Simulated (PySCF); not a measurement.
# NaI (Sodium Iodide): BHLYP/def2-TZVP (core potential)

Aim: the vertical ionisation energy of NaI (Sodium Iodide) at BHLYP/def2-TZVP (core potential), from 2 runs. The job is set up through a Python script.

Program for the calculation: PySCF 2.14.0.

4 further runs of the same task are left out: 4 set aside as unsound or not needed.

## (1) Starting point

The species is NaI (2 atoms), meant as a singlet with charge 0. As SMILES, `[Na][I]`. Geometry: relaxed at PBE0-D4/def2-TZVP.

Bond lengths: Na1–I2 2.715 Å.

## (2) A single-point energy at BHLYP/def2-TZVP (core potential)

File input.py:

```python
from pyscf import gto, dft

molecule = gto.M(
    atom='''
Na     0.000000     0.000000     0.083734
I      0.000000     0.000000     5.213395
''',
    unit='bohr',
    ecp={'I': 'def2-svp'},
    verbose=4,
    max_memory=1860,
    basis='def2-tzvp',
)

ks = dft.RKS(molecule, xc='bhandhlyp')
ks.conv_tol = 1e-10
ks.grids.level = 5
ks.kernel()
if not ks.converged:
    ks = ks.newton().run(ks.mo_coeff, ks.mo_occ)

energy = ks.e_tot
print('E(%s) = %.9f' % ('BHLYP', energy))
```

Started as:

```console
$ OMP_NUM_THREADS=1 python input.py
```

Output:

```text
PySCF version 2.14.0

[INPUT] num. atoms = 2
[INPUT] num. electrons = 36
[INPUT] charge = 0
[INPUT] spin (= nelec alpha-beta = 2S) = 0
[INPUT] symmetry False subgroup None
[INPUT] Mole.unit = bohr
[INPUT] Symbol           X                Y                Z      unit          X                Y                Z       unit  Magmom
[INPUT]  1 Na     0.000000000000   0.000000000000   0.044310124579 AA    0.000000000000   0.000000000000   0.083734000000 Bohr   0.0
[INPUT]  2 I      0.000000000000   0.000000000000   2.758809825524 AA    0.000000000000   0.000000000000   5.213395000000 Bohr   0.0

nuclear repulsion = 53.6097804513788
number of shells = 28
number of NR pGTOs = 148
number of NR cGTOs = 82
basis = def2-tzvp
ecp = {'I': 'def2-svp'}

[... 57 lines left out ...]
converged SCF energy = -460.022166497422
E(BHLYP) = -460.022166497
```

It took 6.9 s on 1 thread of Arm Neoverse V1, shared host; peak memory 0.38 GiB.

## (3) The doublet cation

File input.py:

```python
from pyscf import gto, dft

mol = gto.Mole()
mol.atom = '''
Na     0.000000     0.000000     0.044310
I      0.000000     0.000000     2.758810
'''
mol.ecp = {'I': 'def2-svp'}
mol.charge = 1
mol.max_memory = 1860
mol.spin = 1
mol.basis = 'def2-tzvp'
mol.verbose = 3
mol.build()

mf = dft.UKS(mol, xc='bhandhlyp')
mf.grids.level = 5
mf.conv_tol = 1e-10
mf.kernel()
if not mf.converged:
    mf = mf.newton().run(mf.mo_coeff, mf.mo_occ)

etot = mf.e_tot
print('Final energy', etot)
```

Started as:

```console
$ OMP_NUM_THREADS=1 python input.py
```

Output:

```text
WARN: HOMO -1.10238659722512 >= LUMO -1.10238659722511

converged SCF energy = -459.724715804652  <S^2> = 0.75371336  2S+1 = 2.0037099
Final energy -459.72471580465213
```

Run time: 11 s. Hardware: 1 thread of Arm Neoverse V1, shared host; peak memory 0.39 GiB.

## (4) Summary of results

Level: BHLYP/def2-TZVP (core potential).

```
                                          quantity          value
                         singlet NaI: total energy  -460.02217 Eh
                        singlet NaI: dipole moment         9.10 D
                          singlet NaI: HOMO energy       -6.82 eV
                          singlet NaI: LUMO energy       -1.56 eV
                        singlet NaI: HOMO–LUMO gap        5.27 eV
                      doublet cation: total energy  -459.72472 Eh
doublet cation: HOMO energy (highest over α and β)      -13.90 eV
 doublet cation: LUMO energy (lowest over α and β)       -9.49 eV
                              doublet cation: ⟨S²⟩          0.754
vertical ionisation energy (to the doublet cation)       8.094 eV
```

**Reading.** The vertical ionisation energy comes to 8.09 eV (187 kcal/mol). −ε(HOMO) before ionisation, 6.82 eV, is 1.27 eV below this ionisation energy.
